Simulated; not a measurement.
# TlOs3: one candidate structure, part 2 of 2

Aim: relax TlOs3 from this start, Cu3Au (L1_2) type (Pm-3m, No. 221), and see where it ends.

DFT PBE, scalar-relativistic, plane waves, PAW. The steps go on from the part before.

## (4) The relaxation

input.yaml reads:

```yaml
crystal:
  lattice:
    - [4.0189552179, 0.0, 0.0]
    - [0.0, 4.0189552179, 0.0]
    - [0.0, 0.0, 4.0189552179]
  atoms:
    - { symbol: Tl, position: [0.0, 0.0, 0.0] }
    - { symbol: Os, position: [0.0, 0.5, 0.5] }
    - { symbol: Os, position: [0.5, 0.0, 0.5] }
    - { symbol: Os, position: [0.5, 0.5, 0.0] }
basis:
  ecutwfc: 420
kpoints:
  mp_grid: { grid: [12, 12, 12] }
hamiltonian:
  xc: pbe
scf:
  occupations: { method: gaussian, width: 0.1 }
output:
  forces: true
  stress: true
  eigenvalues: true
relax:
  adjacent_minimum: "off"
  f_tol: 0.01
  max_steps: 80
  cell: { stress_tol: 0.05 }
```

Started as:

```sh
$ dft run input.yaml --threads 1 --pin off --max-ram 2560MiB --backend cpu --events-out ev --progress --plain --runs-dir out
```

What it wrote:

```text
Warning: RAYON_NUM_THREADS=1 ignored (pool sized by the plan → 1); use --threads N
Engine: dft, x86_64-unknown-linux-gnu
Pseudopotentials: kind: paw
Pseudopotential: Tl, paw, valence charge 13, recommended cutoff 420 eV (normal), Tl.paw
Pseudopotential: Os, paw, valence charge 16, recommended cutoff 420 eV (normal), Os.paw
Functional definition: PBE
  parameter kappa = 0.804
  parameter beta = 0.06672455060314922
  exchange = pbe_x(kappa = kappa, mu = beta*pi^2/3)
  correlation = pbe_c(beta = beta)
Crystal: 4 atoms, lattice volume = 64.914 Å³
Basis set: ecut = 420 eV, 1309 PW (Γ), exchange–correlation on 54×54×54 points (8 copies of the dense FFT grid, shifted against one another)
Bands: 37, of which v1, the nominal top of the filled ones, is band 31 counted from 1 (30 counted from 0)
Symmetry: 48 space group operations
Space group: Pm-3m (ITA 221), of the structure as read, at distance tolerance 4.0e-5 Å
k-points: 84 of 1728
Non-local potential: Tl, projectors of the file, l = 0: 2, l = 1: 2, l = 2: 2, l = 3: 1
Non-local potential: Os, projectors of the file, l = 0: 3, l = 1: 2, l = 2: 2, l = 3: 1
PAW form: soft (Blöchl's): semilocal exchange-correlation on the pseudo side does not see the compensation charge
PAW one-centre angular grid: Tl, 590 points (default); XC on 64 Gauss nodes
PAW one-centre angular grid: Os, 590 points (default); XC on 64 Gauss nodes
Initial density: superposition of atomic densities (neutral atoms: chi_scale 0, normalization atom), corrected by the library's trained network
Initial wavefunctions: pseudopotential atomic-orbital guess
Functional: x = pbe(κ = 0.804, μ = 0.2195149727645171), c = pbe(β = 0.06672455060314922)
SCF iter   1: F=—  HF=-45593.066829 eV  |F-HF|=—  |Δ(HF+E_count)|=         —  Δρ=9.89e-3  dr2=4.60e-2  ethr=1.77e-3  ⟨swp⟩=5.6  Hψ=10987  notcnv=0
preconditioner: auto → Kerker (q_TF=auto, 2.700 Å⁻¹)  [metal: Δε(μ)=0.002 eV  Ē_g=8.021 eV  σ=0.100 eV  W_gap=0.01  n_scr=18 (ndim 8)  ℏωp=28.0 eV  f_vac=0.000  D(μ)=5.33/eV (n_scr^D=80)]
SCF iter   2: F=—  HF=-45593.060446 eV  |F-HF|=—  |Δ(HF+E_count)|=   6.38e-3  Δρ=4.26e-3  dr2=1.30e-2  ethr=7.55e-5  ⟨swp⟩=1.0  Hψ=3780  notcnv=0
SCF iter   3: F=—  HF=-45593.057867 eV  |F-HF|=—  |Δ(HF+E_count)|=   2.58e-3  Δρ=8.88e-4  dr2=1.04e-3  ethr=2.13e-5  ⟨swp⟩=2.3  Hψ=3938  notcnv=0
SCF iter   4: F=—  HF=-45593.057570 eV  |F-HF|=—  |Δ(HF+E_count)|=   2.96e-4  Δρ=2.17e-4  dr2=4.31e-5  ethr=1.71e-6  ⟨swp⟩=2.0  Hψ=4061  notcnv=0
SCF iter   5: F=—  HF=-45593.057599 eV  |F-HF|=—  |Δ(HF+E_count)|=   2.87e-5  Δρ=4.34e-5  dr2=8.43e-7  ethr=7.07e-8  ⟨swp⟩=2.0  Hψ=4183  notcnv=0
SCF iter   6: F=-45593.057599 eV  HF=-45593.057599 eV  |F-HF|=4.82e-9  |Δ(HF+E_count)|=   1.50e-7  Δρ=9.38e-6  dr2=3.13e-8  ethr=1.64e-10  ⟨swp⟩=7.3  Hψ=12091  notcnv=0
SCF 1 converged in 6 iterations: F = -45593.057599 eV  dr2 = 3.13e-8
relax step   1: F+E_penalty+E_count = -45593.05759901 eV  Δ(F+E_penalty+E_count) = +0.000e0 eV  max|allowed force component| = 3.366e-29 eV/Å  Δτ_max = 0.0000 Å  P = -0.948 GPa  Ω = 64.914 Å³  (6 SCF iters, dr2 threshold 1.00e-7 eV, accepted)
Crystal: 4 atoms, lattice volume = 63.992 Å³
Basis set: ecut = 420 eV, 1237 PW (Γ), exchange–correlation on 54×54×54 points (8 copies of the dense FFT grid, shifted against one another)
Initial density: handed on by an earlier stage of this run
Initial wavefunctions: those handed on with the density
iter 1 solved again at ethr=6.49e-7 eV; its pass at ethr=3.10e-3 eV (dr2=3.96e-4 eV) is discarded
SCF iter   1: F=—  HF=-45593.053158 eV  |F-HF|=—  |Δ(HF+E_count)|=         —  Δρ=6.24e-4  dr2=4.04e-4  ethr=6.49e-7  ⟨swp⟩=1.1  Hψ=13408  notcnv=0
preconditioner: auto → Kerker (q_TF=auto, 2.707 Å⁻¹)  [metal: Δε(μ)=0.019 eV  Ē_g=8.092 eV  σ=0.100 eV  W_gap=0.11  n_scr=18 (ndim 8)  ℏωp=28.2 eV  f_vac=0.000  D(μ)=5.39/eV (n_scr^D=80)]
SCF iter   2: F=—  HF=-45593.053098 eV  |F-HF|=—  |Δ(HF+E_count)|=   5.99e-5  Δρ=3.81e-4  dr2=1.77e-4  ethr=6.49e-7  ⟨swp⟩=1.0  Hψ=3108  notcnv=0
SCF iter   3: F=—  HF=-45593.053087 eV  |F-HF|=—  |Δ(HF+E_count)|=   1.15e-5  Δρ=8.31e-5  dr2=7.79e-6  ethr=2.90e-7  ⟨swp⟩=2.1  Hψ=4167  notcnv=0
iter 4 did not close the SCF: its close was put off for the readings that it lacked (scf_convergence_deferred on its scf_iter line)
SCF iter   4: F=-45593.053084 eV  HF=-45593.053085 eV  |F-HF|=5.38e-8  |Δ(HF+E_count)|=   2.32e-6  Δρ=1.42e-5  dr2=1.21e-7  ethr=1.28e-8  ⟨swp⟩=2.0  Hψ=4459  notcnv=0
iter 5 did not close the SCF: its close was put off for the readings that it lacked (scf_convergence_deferred on its scf_iter line)
SCF iter   5: F=-45593.053085 eV  HF=-45593.053085 eV  |F-HF|=3.22e-9  |Δ(HF+E_count)|=   1.70e-8  Δρ=3.32e-6  dr2=8.01e-9  ethr=1.98e-10  ⟨swp⟩=2.1  Hψ=4550  notcnv=0
SCF iter   6: F=-45593.053085 eV  HF=-45593.053085 eV  |F-HF|=5.82e-11  |Δ(HF+E_count)|=  5.97e-10  Δρ=6.66e-7  dr2=3.10e-10  ethr=1.31e-11  ⟨swp⟩=1.0  Hψ=7616  notcnv=0
SCF 2 converged in 6 iterations: F = -45593.053085 eV  dr2 = 3.10e-10
relax step   2: F+E_penalty+E_count = -45593.05308450 eV  Δ(F+E_penalty+E_count) = +4.515e-3 eV  max|allowed force component| = 1.318e-29 eV/Å  Δτ_max = 0.0000 Å  P = +2.744 GPa  Ω = 63.992 Å³  energy of the carried Pulay correction = +5.012e-4 eV  (6 SCF iters, dr2 threshold 4.00e-7 eV, rejected (line search))
Crystal: 4 atoms, lattice volume = 64.675 Å³
iter 1 solved again at ethr=4.88e-7 eV; its pass at ethr=3.10e-3 eV (dr2=2.98e-4 eV) is discarded
SCF iter   1: F=—  HF=-45593.058482 eV  |F-HF|=—  |Δ(HF+E_count)|=         —  Δρ=4.67e-4  dr2=2.32e-4  ethr=4.88e-7  ⟨swp⟩=2.0  Hψ=13212  notcnv=0
preconditioner: auto → Kerker (q_TF=auto, 2.702 Å⁻¹)  [metal: Δε(μ)=0.027 eV  Ē_g=8.025 eV  σ=0.100 eV  W_gap=0.15  n_scr=18 (ndim 8)  ℏωp=28.1 eV  f_vac=0.000  D(μ)=5.56/eV (n_scr^D=80)]
SCF iter   2: F=—  HF=-45593.058444 eV  |F-HF|=—  |Δ(HF+E_count)|=   3.76e-5  Δρ=2.84e-4  dr2=9.98e-5  ethr=3.80e-7  ⟨swp⟩=1.0  Hψ=3108  notcnv=0
SCF iter   3: F=—  HF=-45593.058452 eV  |F-HF|=—  |Δ(HF+E_count)|=   7.76e-6  Δρ=6.34e-5  dr2=5.06e-6  ethr=1.64e-7  ⟨swp⟩=2.0  Hψ=4023  notcnv=0
SCF iter   4: F=—  HF=-45593.058454 eV  |F-HF|=—  |Δ(HF+E_count)|=   1.53e-6  Δρ=1.12e-5  dr2=7.53e-8  ethr=8.29e-9  ⟨swp⟩=2.0  Hψ=4402  notcnv=0
SCF iter   5: F=—  HF=-45593.058454 eV  |F-HF|=—  |Δ(HF+E_count)|=   9.97e-9  Δρ=2.46e-6  dr2=4.83e-9  ethr=1.23e-10  ⟨swp⟩=2.0  Hψ=4508  notcnv=0
SCF iter   6: F=—  HF=-45593.058454 eV  |F-HF|=—  |Δ(HF+E_count)|=  3.35e-10  Δρ=5.58e-7  dr2=1.62e-10  ethr=7.93e-12  ⟨swp⟩=2.0  Hψ=4166  notcnv=0
SCF iter   7: F=-45593.058454 eV  HF=-45593.058454 eV  |F-HF|=1.46e-11  |Δ(HF+E_count)|=  7.28e-12  Δρ=1.29e-7  dr2=1.15e-11  ethr=1.00e-12  ⟨swp⟩=4.0  Hψ=10008  notcnv=0
SCF 3 converged in 7 iterations: F = -45593.058454 eV  dr2 = 1.15e-11
relax step   3: F+E_penalty+E_count = -45593.05845369 eV  Δ(F+E_penalty+E_count) = -8.547e-4 eV  max|allowed force component| = 7.744e-29 eV/Å  Δτ_max = 0.0000 Å  P = -0.020 GPa  Ω = 64.675 Å³  energy of the carried Pulay correction = +1.294e-4 eV  (7 SCF iters, accepted)
Initial wavefunctions: pseudopotential atomic-orbital guess (no wavefunctions were taken with the density)
iter 1 solved again at ethr=5.47e-8 eV; its pass at ethr=3.10e-3 eV (dr2=3.34e-5 eV) is discarded
SCF iter   1: F=—  HF=-45593.058285 eV  |F-HF|=—  |Δ(HF+E_count)|=         —  Δρ=9.59e-6  dr2=8.74e-9  ethr=5.47e-8  ⟨swp⟩=3.0  Hψ=18231  notcnv=0
preconditioner: auto → Kerker (q_TF=auto, 2.702 Å⁻¹)  [metal: Δε(μ)=0.027 eV  Ē_g=8.019 eV  σ=0.100 eV  W_gap=0.15  n_scr=18 (ndim 8)  ℏωp=28.1 eV  f_vac=0.000  D(μ)=5.55/eV (n_scr^D=80)]
SCF iter   2: F=—  HF=-45593.058325 eV  |F-HF|=—  |Δ(HF+E_count)|=   3.98e-5  Δρ=4.98e-6  dr2=2.52e-9  ethr=1.43e-11  ⟨swp⟩=2.8  Hψ=5934  notcnv=0
SCF iter   3: F=—  HF=-45593.058325 eV  |F-HF|=—  |Δ(HF+E_count)|=   1.14e-9  Δρ=7.97e-7  dr2=1.57e-10  ethr=4.13e-12  ⟨swp⟩=2.4  Hψ=5280  notcnv=0
iter 4 did not close the SCF: its close was put off for the readings that it lacked (scf_convergence_deferred on its scf_iter line)
SCF iter   4: F=-45593.058325 eV  HF=-45593.058325 eV  |F-HF|=3.64e-11  |Δ(HF+E_count)|=  1.46e-11  Δρ=2.60e-7  dr2=2.04e-11  ethr=1.00e-12  ⟨swp⟩=1.0  Hψ=3108  notcnv=0
iter 5 did not close the SCF: its close was put off for the readings that it lacked (scf_convergence_deferred on its scf_iter line)
SCF iter   5: F=-45593.058325 eV  HF=-45593.058325 eV  |F-HF|=0.00e0  |Δ(HF+E_count)|=  2.18e-11  Δρ=2.72e-8  dr2=6.54e-13  ethr=1.00e-12  ⟨swp⟩=1.0  Hψ=3108  notcnv=0
iter 6 did not close the SCF: its close was put off for the readings that it lacked (scf_convergence_deferred on its scf_iter line)
SCF iter   6: F=-45593.058325 eV  HF=-45593.058325 eV  |F-HF|=2.91e-11  |Δ(HF+E_count)|=  1.46e-11  Δρ=8.49e-9  dr2=5.74e-14  ethr=1.00e-12  ⟨swp⟩=1.0  Hψ=3108  notcnv=0
iter 7 did not close the SCF: its close was put off for the readings that it lacked (scf_convergence_deferred on its scf_iter line)
SCF iter   7: F=-45593.058325 eV  HF=-45593.058325 eV  |F-HF|=1.46e-11  |Δ(HF+E_count)|=  7.28e-12  Δρ=3.91e-9  dr2=4.43e-15  ethr=1.00e-12  ⟨swp⟩=1.0  Hψ=3108  notcnv=0
SCF iter   8: F=-45593.058325 eV  HF=-45593.058325 eV  |F-HF|=7.28e-12  |Δ(HF+E_count)|=  7.28e-12  Δρ=5.58e-10  dr2=2.50e-16  ethr=1.00e-12  ⟨swp⟩=1.0  Hψ=6552  notcnv=0
SCF 4 converged in 8 iterations: F = -45593.058325 eV  dr2 = 2.50e-16
relax step   4: F+E_penalty+E_count = -45593.05832477 eV  Δ(F+E_penalty+E_count) = +1.289e-4 eV  max|allowed force component| = 2.892e-29 eV/Å  Δτ_max = 0.0000 Å  P = -0.019 GPa  Ω = 64.675 Å³  stress off target by 1.87e-2 GPa  SCF on the basis re-selected at this cell (its energy is not comparable with the rows above)  (8 SCF iters)
basis re-selected at this cell: Δ(F+E_penalty+E_count) = +1.289e-4 eV, ΔP = +0.001 GPa vs the last step (what re-selecting the basis moved, of the pressure what is left beyond the Pulay correction that the steps carried, after the strain that the cell walked since its last selection, with what the two solves' SCF thresholds leave and, on support functions, any second-order correction that the steps lacked; it is no measure of the basis error at this ecutwfc). This SCF's stress stands 1.87e-2 GPa from its target on what of the cell is left free (relax.cell.stress_tol is 5.00e-2 GPa) and its largest allowed force component is 2.89e-29 eV/Å (relax.f_tol is 1.00e-2 eV/Å): within both
SCF converged after 8 iterations
Free energy (F): -45593.058325 eV
Harris-Foulkes:  -45593.058325 eV  (|F-HF|=7.28e-12)
Internal energy: -45593.030575 eV  (E = F + TS)
E sigma→0 (E₀):  -45593.044450 eV
Entropy (-TS):   -0.027750 eV (-6.937 meV/atom)
Fermi energy:    21.472610 eV
--- Per-component energies (eV) ---
  E_band       = -229.753805
  E_kinetic    = 2031.864576
  E_local      = -3377.771126  (includes V_loc(G=0)·N_el)
  E_nonlocal   = 310.119275
  E_hartree    = 1354.693769
  E_xc         = -1027.879119
  E_vxc        = -991.067497  (∫ρ·V_xc dr)
  E_paw        = -37206.623641  (= ΣΔE_a)
  E_vpaw       = -912.286438  (= ΣTr[D̂ρ^β])
  E_aug_tail   = -0.000135  (compensation charges beyond the density's cutoff)
  E_ewald      = -7677.434176
  E_smearing   = -0.027750  (= −TS)
  E_closure    = 0.000000  (closes the sum)
  Σ components = -45593.058325   (vs F -45593.058325, Δ=0.00e0)
--- Forces (eV/Å), atoms counted from 1 ---
  atom   1  Tl     0.00000000     0.00000000     0.00000000
  atom   2  Os     0.00000000     0.00000000     0.00000000
  atom   3  Os     0.00000000    -0.00000000    -0.00000000
  atom   4  Os    -0.00000000    -0.00000000     0.00000000
  max |Σ_I F_I| component: 2.95e-29 eV/Å
--- Stress (GPa, compression-positive) ---
       -0.018655      -0.000000      -0.000000
       -0.000000      -0.018655       0.000000
       -0.000000       0.000000      -0.018655
  P = ⅓ Tr σ = -0.0187 GPa (-0.187 kbar)
--- Band table (eV; the first three rows and the last of 84) ---
  k-point 0: bands = ["-64.4397", "-64.3875", "-64.3875", "-24.0994", "-24.0994", "-24.0994", "-23.8029", "-23.8029", "-23.8029", "-23.6529", "-23.6529", "-23.6529", "9.2741", "9.2741", "9.4443", "9.4443", "9.4443", "10.1391", "14.8780", "17.1635", "17.1635", "17.1635", "17.5305", "17.5305", "21.1022", "21.1022", "21.1022", "21.7851", "21.7851", "21.7851", "22.4014", "22.4014", "23.5027", "24.1301", "24.1301", "24.1301", "26.4728"]
  k-point 1: bands = ["-64.4389", "-64.3883", "-64.3875", "-24.0952", "-24.0952", "-24.0925", "-23.8042", "-23.8042", "-23.8034", "-23.6612", "-23.6561", "-23.6561", "9.2873", "9.2960", "9.4478", "9.4565", "9.4565", "10.2257", "14.9365", "17.1670", "17.1910", "17.1910", "17.4307", "17.5917", "20.6664", "20.6664", "21.0651", "21.3894", "22.0947", "22.0947", "22.3472", "22.3879", "23.3905", "24.1305", "24.2005", "24.2005", "26.6135"]
  k-point 2: bands = ["-64.4366", "-64.3906", "-64.3875", "-24.0831", "-24.0831", "-24.0720", "-23.8083", "-23.8083", "-23.8046", "-23.6853", "-23.6649", "-23.6649", "9.3236", "9.3545", "9.4575", "9.4903", "9.4903", "10.4855", "15.0953", "17.1114", "17.1768", "17.2643", "17.2643", "17.7744", "20.0716", "20.0716", "20.6529", "20.9652", "22.0785", "22.1774", "22.1774", "22.3333", "23.0811", "24.1315", "24.6156", "24.6156", "26.4835"]
  k-point 83: bands = ["-64.4047", "-64.4047", "-64.4047", "-24.2634", "-24.0365", "-24.0365", "-24.0365", "-23.6935", "-23.6935", "-23.6483", "-23.6483", "-23.6483", "9.3033", "9.3033", "9.3033", "9.7817", "9.7817", "12.6427", "16.3964", "16.3964", "16.3964", "18.9304", "18.9304", "18.9304", "19.4014", "19.4014", "19.4014", "20.8982", "20.8982", "20.8982", "21.2337", "21.6690", "21.6690", "23.5628", "23.5628", "23.5628", "24.7258"]
--- Relaxed structure (3 steps of the walk, 2 accepted, 1 SCFs on fresh bases) ---
  F+E_penalty+E_count = -45593.05832477 eV   max|allowed force component| = 2.892e-29 eV/Å   (the final SCF, on the basis selected at the relaxed cell)
  cell:  # Å, volume = 64.6749 Å³
    - [4.014011957487443, -1.2037062152420224e-34, 1.6049416203226965e-35]
    - [-1.8456828633711009e-34, 4.014011957487443, 0.0]
    - [1.6049416203226965e-35, 0.0, 4.014011957487443]
  atoms:
    - { symbol: Tl, position: [-5.016704691961845e-47, 4.086003821507385e-48, 2.4970023353656238e-48] }
    - { symbol: Os, position: [9.762607199200506e-48, 0.49999999999999994, 0.49999999999999994] }
    - { symbol: Os, position: [0.49999999999999994, -9.060672367212543e-49, 0.49999999999999994] }
    - { symbol: Os, position: [0.49999999999999994, 0.49999999999999994, 2.4966963348148723e-48] }
```

Run time: 28 s. Hardware: 1 thread of AMD EPYC 7B13 (Zen 3), shared host; peak memory 0.5 GiB.

The steps of the relaxation:

| step | E - E(step 1) (eV/cell) | largest force component (eV/Å) | pressure (GPa) | volume (Å³) |
| --- | --- | --- | --- | --- |
| 1 | 0.0000 | 0.0000 | -0.95 | 64.91 |
| 2 | 0.0045 | 0.0000 | 2.74 | 63.99 |
| 3 | -0.0009 | 0.0000 | -0.02 | 64.67 |
| 4 | -0.0007 | 0.0000 | -0.02 | 64.67 |

Step 1 is the start. Step 4 repeats the geometry before it on a plane-wave basis chosen anew for that cell, so its energy need not be comparable with the rows above. Step 2 was tried and not accepted.

|  | before | after | change |
| --- | --- | --- | --- |
| a (Å) | 4.019 | 4.014 | -0.1 % |
| b (Å) | 4.019 | 4.014 | -0.1 % |
| c (Å) | 4.019 | 4.014 | -0.1 % |
| volume (Å³/atom) | 16.23 | 16.17 | -0.4 % |
| shortest distance (Å) | 2.842 | 2.838 | -0.1 % |
| space group (0.01 Å) | Pm-3m | Pm-3m | same |

Forces and stress were held to the start's 48 operations: a distortion of lower symmetry was not tested.

## (5) Changing settings: hubbard.sites [{species: Os, l: d, u_eff: 4.0}], hubbard.double_counting amf, occupations.method tetrahedron_uncorrected, dr2_threshold 1.0e-08, width left out

input.yaml reads:

```yaml
crystal:
  lattice:
    - [4.0140119575, 0.0, 0.0]
    - [0.0, 4.0140119575, 0.0]
    - [0.0, 0.0, 4.0140119575]
  atoms:
    - { symbol: Tl, position: [0.0, 0.0, 0.0] }
    - { symbol: Os, position: [0.0, 0.5, 0.5] }
    - { symbol: Os, position: [0.5, 0.0, 0.5] }
    - { symbol: Os, position: [0.5, 0.5, 0.0] }
basis:
  ecutwfc: 420
kpoints:
  mp_grid: { grid: [12, 12, 12] }
hamiltonian:
  xc: pbe
  hubbard: { sites: [{ species: Os, l: d, u_eff: 4.0 }], double_counting: amf }
scf:
  occupations: { method: tetrahedron_uncorrected }
  convergence: { dr2_threshold: 1.0e-08 }
output:
  forces: true
  eigenvalues: true
  stress: true
```

Started as:

```sh
$ dft run input.yaml --threads 1 --pin off --max-ram 2560MiB --backend cpu --events-out ev --progress --plain --runs-dir out
```

What it wrote, shortened:

```text
Warning: output.stress: scf.convergence.dr2_threshold = 1e-8 eV is looser than the 4e-10 eV advised for a printed stress (1e-10 eV for each atom of the cell: 4). What an SCF threshold leaves in a stress goes as its square root, and in the free energy as the threshold itself, and one [...]
Warning: RAYON_NUM_THREADS=1 ignored (pool sized by the plan → 1); use --threads N
Tl: projections on atomic orbitals take those of the free atom [Xe 4f14] 5d10 6s2 6p1, of charge +0.00 (hamiltonian.pseudopotentials.projection_atoms); the dataset's partial waves leave at most 3.0e-5 of an orbital's norm unspanned inside its sphere
Os: projections on atomic orbitals take those of the free atom [Kr 4d10 4f14] 5s2 5p6 5d6 6s2, of charge +0.00 (hamiltonian.pseudopotentials.projection_atoms); the dataset's partial waves leave at most 7.8e-5 of an orbital's norm unspanned inside its sphere
[...]
[... 2 set-up lines as earlier in the session ...]
[...]
k-points: 84 of 1728
[...]
SCF iter   1: F=—  HF=-45593.413574 eV  |F-HF|=—  |Δ(HF+E_count)|=         —  Δρ=4.85e-2  dr2=1.39e0  ethr=2.27e-3  ⟨swp⟩=1.0  Hψ=14256  notcnv=0
[...]
SCF iter  10: F=-45593.083995 eV  HF=-45593.083995 eV  |F-HF|=1.25e-9  |Δ(HF+E_count)|=   1.81e-8  Δρ=3.52e-6  dr2=4.74e-9  ethr=1.64e-11  ⟨swp⟩=6.4  Hψ=11107  notcnv=0
[...]
SCF converged after 10 iterations
Free energy (F): -45593.083995 eV
[...]
E sigma→0 (E₀):  -45593.083995 eV
Entropy (-TS):   -0.000238 eV (-0.060 meV/atom)
Fermi energy:    21.529883 eV
[...]
DFT+U double counting: amf (around mean field; hamiltonian.hubbard.double_counting)
--- Forces (eV/Å), atoms counted from 1 ---
  atom   1  Tl    -0.00000000     0.00000000    -0.00000000
  atom   2  Os     0.00000000     0.00000000    -0.00000000
  atom   3  Os     0.00000000    -0.00000000    -0.00000000
  atom   4  Os     0.00000000     0.00000000     0.00000000
[...]
--- Stress (GPa, compression-positive) ---
        0.424047       0.000000       0.000000
        0.000000       0.424047       0.000000
        0.000000       0.000000       0.424047
  P = ⅓ Tr σ = 0.4240 GPa (4.240 kbar)
--- Band table (eV; the first three rows and the last of 84) ---
[...]
Occupation matrices written to <dir>
```

Run time: 14 s. Hardware: 1 thread of AMD EPYC 7B13 (Zen 3), shared host; peak memory 0.61 GiB.

```csv
run,ending,energy change,pressure (GPa),gap (eV),force (eV/Å),cycles,time
step 4,converged,0,0.0,0.00,0.00,-,28 s
variant,converged,-9.9 meV/atom (σ→0) (U changed: no physical gain or loss),0.4,0.00,0.00,10,14 s
```

Changing the Hubbard U, smearing and convergence setting moves the energy by -9.9 meV/atom (σ→0 values), and the pressure goes from 0.0 to 0.4 GPa. The U term adds an energy of its own, so the shift says nothing about which run is better.

## (6) Results

What follows sums up all 2 parts. Changes of volume or cell count from the first structure of part 1.

Formation energies count from the elements, computed with the same settings in runs not shown here.

| quantity | value |
| --- | --- |
| cell | a = 4.014 Å, b = 4.014 Å, c = 4.014 Å, α = 90.00°, β = 90.00°, γ = 90.00° |
| space group | Pm-3m (No. 221) |
| volume | 16.17 Å³/atom |
| gap on the mesh | none (metal) |
| formation energy from the elements | +1.187 eV/atom |

What this shows: The space group stayed Pm-3m, and from the first guess the volume went from 16.87 to 16.17 Å³/atom. The formation energy of +1.19 eV/atom is positive, so the elements lie lower than this structure; another structure of the compound can lie lower. Spin-orbit coupling is left out for Os, Tl.
